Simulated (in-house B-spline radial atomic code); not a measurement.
# Excitations of Mc¹¹³⁺ as exact exchange is dialled in, part 2 of 2

Aim: follow the lowest excitations, the threshold and the polarisability of Mc¹¹³⁺ as the share of exact exchange in a PBE hybrid goes from none to all.

Computed with the in-house B-spline radial atomic code; linear response of a closed shell, each method with its own adiabatic kernel; spin-free one-electron X2C, finite nucleus; B-spline basis; no spin-orbit coupling, no double excitations; only terms of natural parity, (−1)^L, with L up to 3 are computed. Rows of excitations, here in order of energy, give L, multiplicity, 0 for full response or 1 for Tamm-Dancoff, hole, particle, weight of that channel, energy (hartree) and multipole strength; threshold is minus the highest occupied level of the method. polarisability lists the dipole (1), quadrupole (2) and octupole (3) values; f_sum adds the dipole strengths of the shells that respond, at most the outer three principal shells; real and imaginary give α at real and imaginary frequencies.

### 7 50 % exact exchange

Settings, as recorded:

```ini
Z = 115
electrons = 2.0
configuration = 1s2
hamiltonian = x2c
method = pbeh
box_radius = 1.34
exact_exchange_fraction = 0.5
rms_radius = 6.103572572549927
intervals = 59
```

Result record:

```text
{
  "status": "converged",
  "c6 [hartree bohr^6]": 1.852005e-12,
  "f_sum": 1.09227,
  "excitations": [
    [0, 3, 0, "1s", "2s", 1.0, 6120.02, 0.0],
    [0, 3, 1, "1s", "2s", 1.0, 6120.04, 0.0],
    [0, 1, 0, "1s", "2s", 1.0, 6138.03, 0.0],
    [0, 1, 1, "1s", "2s", 1.0, 6138.07, 0.0],
    [1, 3, 0, "1s", "2p", 1.0, 6514.47, 0.0],
    [1, 3, 1, "1s", "2p", 1.0, 6514.47, 0.0],
    [1, 1, 0, "1s", "2p", 1.0, 6518.46, 0.50423],
    [1, 1, 1, "1s", "2p", 1.0, 6518.46, 0.50457],
    [0, 3, 0, "1s", "3s", 1.0, 7415.16, 0.0],
    [0, 3, 1, "1s", "3s", 1.0, 7415.17, 0.0],
    [0, 1, 0, "1s", "3s", 1.0, 7419.71, 0.0],
    [0, 1, 1, "1s", "3s", 1.0, 7419.72, 0.0],
    "... 40 more rows left out ..."
  ],
  "polarisability [au]": {"1": 1.839297e-08, "2": 3.088668e-12, "3": 1.571648e-15},
  "threshold [hartree]": 8331.787,
  "highest [hartree]": ["1s", -8331.787],
  "lowest_empty [hartree]": -2188.901,
  "orbital_gaps [hartree]": {"1s-2s": 6142.886, "1s-2p": 6533.275, "1s-3d": 7596.265, "1s-4f": 7925.867}
}
```

Wall time 0.2 s (1 thread of Arm Neoverse N1, shared host); peak memory 0.12 GiB.

The first dipole-allowed state is 1s→2p ¹P, 177376.4 eV (f = 0.504). Without spin-orbit coupling the levels of so heavy an atom are a model. α = 1.839e-08 bohr³.

### 8 60 % exact exchange

Changes to the settings of step 7:

```diff
@@ -6,3 +6,3 @@
 box_radius = 1.34
-exact_exchange_fraction = 0.5
+exact_exchange_fraction = 0.6
 rms_radius = 6.103572572549927
```

Result record:

```text
{
  "status": "converged",
  "c6 [hartree bohr^6]": 1.851496e-12,
  "f_sum": 1.09229,
  "excitations": [
    [0, 3, 0, "1s", "2s", 1.0, 6121.29, 0.0],
    [0, 3, 1, "1s", "2s", 1.0, 6121.31, 0.0],
    [0, 1, 0, "1s", "2s", 1.0, 6139.33, 0.0],
    [0, 1, 1, "1s", "2s", 1.0, 6139.36, 0.0],
    [1, 3, 0, "1s", "2p", 1.0, 6516.13, 0.0],
    [1, 3, 1, "1s", "2p", 1.0, 6516.13, 0.0],
    [1, 1, 0, "1s", "2p", 1.0, 6520.13, 0.50463],
    [1, 1, 1, "1s", "2p", 1.0, 6520.13, 0.50498],
    "... 44 more rows left out ..."
  ],
  "polarisability [au]": {"1": 1.838902e-08, "2": 3.086867e-12, "3": 1.570264e-15},
  "threshold [hartree]": 8335.811,
  "highest [hartree]": ["1s", -8335.811],
  "lowest_empty [hartree]": -2187.944,
  "orbital_gaps [hartree]": {"1s-2s": 6147.867, "1s-2p": 6538.171, "1s-3d": 7600.38, "1s-4f": 7929.895}
}
```

Run time: 0.2 s. Hardware: 1 thread of Arm Neoverse N1, shared host; peak memory 0.12 GiB.

The first dipole-allowed state is 1s→2p ¹P, 177421.7 eV (f = 0.505). Without spin-orbit coupling the levels of so heavy an atom are a model. α = 1.839e-08 bohr³.

### 9 70 % exact exchange

Changes to the settings of step 8:

```diff
@@ -6,3 +6,3 @@
 box_radius = 1.34
-exact_exchange_fraction = 0.6
+exact_exchange_fraction = 0.7
 rms_radius = 6.103572572549927
```

Result record:

```text
{
  "status": "converged",
  "c6 [hartree bohr^6]": 1.850987e-12,
  "f_sum": 1.0923,
  "excitations": [
    [0, 3, 0, "1s", "2s", 1.0, 6122.56, 0.0],
    [0, 3, 1, "1s", "2s", 1.0, 6122.58, 0.0],
    [0, 1, 0, "1s", "2s", 1.0, 6140.62, 0.0],
    [0, 1, 1, "1s", "2s", 1.0, 6140.65, 0.0],
    [1, 3, 0, "1s", "2p", 1.0, 6517.78, 0.0],
    [1, 3, 1, "1s", "2p", 1.0, 6517.78, 0.0],
    [1, 1, 0, "1s", "2p", 1.0, 6521.79, 0.50504],
    [1, 1, 1, "1s", "2p", 1.0, 6521.79, 0.50539],
    "... 44 more rows left out ..."
  ],
  "polarisability [au]": {"1": 1.838507e-08, "2": 3.085067e-12, "3": 1.568882e-15},
  "threshold [hartree]": 8339.835,
  "highest [hartree]": ["1s", -8339.835],
  "lowest_empty [hartree]": -2186.989,
  "orbital_gaps [hartree]": {"1s-2s": 6152.846, "1s-2p": 6543.067, "1s-3d": 7604.494, "1s-4f": 7933.924}
}
```

Run time: 0.2 s. Hardware: 1 thread of Arm Neoverse N1, shared host; peak memory 0.12 GiB.

The first dipole-allowed state is 1s→2p ¹P, 177466.9 eV (f = 0.505). Without spin-orbit coupling the levels of so heavy an atom are a model. α = 1.839e-08 bohr³.

### 10 80 % exact exchange

Changes to the settings of step 9:

```diff
@@ -6,3 +6,3 @@
 box_radius = 1.34
-exact_exchange_fraction = 0.7
+exact_exchange_fraction = 0.8
 rms_radius = 6.103572572549927
```

Result record:

```text
{
  "status": "converged",
  "c6 [hartree bohr^6]": 1.850479e-12,
  "f_sum": 1.09232,
  "excitations": [
    [0, 3, 0, "1s", "2s", 1.0, 6123.83, 0.0],
    [0, 3, 1, "1s", "2s", 1.0, 6123.85, 0.0],
    [0, 1, 0, "1s", "2s", 1.0, 6141.91, 0.0],
    [0, 1, 1, "1s", "2s", 1.0, 6141.94, 0.0],
    [1, 3, 0, "1s", "2p", 1.0, 6519.44, 0.0],
    [1, 3, 1, "1s", "2p", 1.0, 6519.44, 0.0],
    [1, 1, 0, "1s", "2p", 1.0, 6523.45, 0.50544],
    [1, 1, 1, "1s", "2p", 1.0, 6523.45, 0.50579],
    "... 44 more rows left out ..."
  ],
  "polarisability [au]": {"1": 1.838112e-08, "2": 3.083269e-12, "3": 1.567501e-15},
  "threshold [hartree]": 8343.858,
  "highest [hartree]": ["1s", -8343.858],
  "lowest_empty [hartree]": -2186.034,
  "orbital_gaps [hartree]": {"1s-2s": 6157.824, "1s-2p": 6547.961, "1s-3d": 7608.608, "1s-4f": 7937.952}
}
```

It took 0.2 s on 1 thread of Arm Neoverse N1, shared host; peak memory 0.12 GiB.

The first dipole-allowed state is 1s→2p ¹P, 177512.1 eV (f = 0.505). Without spin-orbit coupling the levels of so heavy an atom are a model. α = 1.838e-08 bohr³.

### 11 90 % exact exchange

Changes to the settings of step 10:

```diff
@@ -6,3 +6,3 @@
 box_radius = 1.34
-exact_exchange_fraction = 0.8
+exact_exchange_fraction = 0.9
 rms_radius = 6.103572572549927
```

Result record:

```text
{
  "status": "converged",
  "c6 [hartree bohr^6]": 1.849972e-12,
  "f_sum": 1.09233,
  "excitations": [
    [0, 3, 0, "1s", "2s", 1.0, 6125.1, 0.0],
    [0, 3, 1, "1s", "2s", 1.0, 6125.12, 0.0],
    [0, 1, 0, "1s", "2s", 1.0, 6143.2, 0.0],
    [0, 1, 1, "1s", "2s", 1.0, 6143.23, 0.0],
    [1, 3, 0, "1s", "2p", 1.0, 6521.09, 0.0],
    [1, 3, 1, "1s", "2p", 1.0, 6521.1, 0.0],
    [1, 1, 0, "1s", "2p", 1.0, 6525.11, 0.50584],
    [1, 1, 1, "1s", "2p", 1.0, 6525.11, 0.5062],
    "... 44 more rows left out ..."
  ],
  "polarisability [au]": {"1": 1.837718e-08, "2": 3.081474e-12, "3": 1.566123e-15},
  "threshold [hartree]": 8347.882,
  "highest [hartree]": ["1s", -8347.882],
  "lowest_empty [hartree]": -2185.08,
  "orbital_gaps [hartree]": {"1s-2s": 6162.802, "1s-2p": 6552.856, "1s-3d": 7612.723, "1s-4f": 7941.981}
}
```

Wall time 0.2 s (1 thread of Arm Neoverse N1, shared host); peak memory 0.12 GiB.

Lowest ¹P state: 1s→2p ¹P at 177557.3 eV, oscillator strength 0.506. Without spin-orbit coupling the levels of so heavy an atom are a model. α = 1.838e-08 bohr³.

### 12 100 % exact exchange

Changes to the settings of step 11:

```diff
@@ -6,3 +6,3 @@
 box_radius = 1.34
-exact_exchange_fraction = 0.9
+exact_exchange_fraction = 1.0
 rms_radius = 6.103572572549927
```

Result record:

```text
{
  "status": "converged",
  "c6 [hartree bohr^6]": 1.849465e-12,
  "f_sum": 1.09235,
  "excitations": [
    [0, 3, 0, "1s", "2s", 1.0, 6126.36, 0.0],
    [0, 3, 1, "1s", "2s", 1.0, 6126.39, 0.0],
    [0, 1, 0, "1s", "2s", 1.0, 6144.49, 0.0],
    [0, 1, 1, "1s", "2s", 1.0, 6144.51, 0.0],
    [1, 3, 0, "1s", "2p", 1.0, 6522.75, 0.0],
    [1, 3, 1, "1s", "2p", 1.0, 6522.75, 0.0],
    [1, 1, 0, "1s", "2p", 1.0, 6526.77, 0.50624],
    [1, 1, 1, "1s", "2p", 1.0, 6526.77, 0.50661],
    [0, 3, 0, "1s", "3s", 1.0, 7428.35, 0.0],
    [0, 3, 1, "1s", "3s", 1.0, 7428.36, 0.0],
    [0, 1, 0, "1s", "3s", 1.0, 7432.93, 0.0],
    [0, 1, 1, "1s", "3s", 1.0, 7432.93, 0.0],
    [1, 3, 0, "1s", "3p", 1.0, 7544.43, 0.0],
    [1, 3, 1, "1s", "3p", 1.0, 7544.43, 0.0],
    [1, 1, 0, "1s", "3p", 1.0, 7545.67, 0.099726],
    [1, 1, 1, "1s", "3p", 1.0, 7545.67, 0.099818],
    "... 36 more rows left out ..."
  ],
  "polarisability [au]": {"1": 1.837324e-08, "2": 3.07968e-12, "3": 1.564746e-15},
  "threshold [hartree]": 8351.905,
  "highest [hartree]": ["1s", -8351.905],
  "lowest_empty [hartree]": -2184.127,
  "orbital_gaps [hartree]": {"1s-2s": 6167.778, "1s-2p": 6557.749, "1s-3d": 7616.837, "1s-4f": 7946.01}
}
```

It took 0.2 s on 1 thread of Arm Neoverse N1, shared host; peak memory 0.12 GiB.

Lowest ¹P state: 1s→2p ¹P at 177602.5 eV, oscillator strength 0.506. Without spin-orbit coupling the levels of so heavy an atom are a model. α = 1.837e-08 bohr³.

### 13 What came out

The summary covers parts 1 to 2.

| run | threshold (eV) | 1s→2p ¹P (eV) | 1s→2p ³P, Tamm-Dancoff (eV) | α (bohr³) | C6 (hartree bohr⁶) | time |
| --- | --- | --- | --- | --- | --- | --- |
| 0 % exact exchange | 226172.1 | 177149.8 | 177041.8 | 1.841e-08 | 1.855e-12 | 0.1 s |
| 10 % exact exchange | 226281.5 | 177195.1 | 177087.0 | 1.841e-08 | 1.854e-12 | 0.2 s |
| 20 % exact exchange | 226391.0 | 177240.5 | 177132.3 | 1.840e-08 | 1.854e-12 | 0.2 s |
| 30 % exact exchange | 226500.5 | 177285.8 | 177177.4 | 1.840e-08 | 1.853e-12 | 0.2 s |
| 40 % exact exchange | 226610.0 | 177331.1 | 177222.6 | 1.840e-08 | 1.853e-12 | 0.2 s |
| 50 % exact exchange | 226719.5 | 177376.4 | 177267.7 | 1.839e-08 | 1.852e-12 | 0.2 s |
| 60 % exact exchange | 226829.0 | 177421.7 | 177312.9 | 1.839e-08 | 1.851e-12 | 0.2 s |
| 70 % exact exchange | 226938.5 | 177466.9 | 177357.9 | 1.839e-08 | 1.851e-12 | 0.2 s |
| 80 % exact exchange | 227047.9 | 177512.1 | 177403.0 | 1.838e-08 | 1.850e-12 | 0.2 s |
| 90 % exact exchange | 227157.4 | 177557.3 | 177448.0 | 1.838e-08 | 1.850e-12 | 0.2 s |
| 100 % exact exchange | 227266.9 | 177602.5 | 177493.1 | 1.837e-08 | 1.849e-12 | 0.2 s |

**Reading.** From 0 % exact exchange to 100 % exact exchange the threshold goes from 226172.1 to 227266.9 eV and α from 1.84e-08 to 1.84e-08 bohr³. 1s→2p ¹P moves from 177149.8 eV (0 % exact exchange) to 177602.5 eV (100 % exact exchange). 1s→2p ³P moves from 177041.8 eV (0 % exact exchange) to 177493.1 eV (100 % exact exchange). Exact exchange removes self-interaction, which deepens the highest level. Spin-orbit coupling, absent here, splits and mixes these terms strongly in an ion this highly charged, so they need not match single real levels.
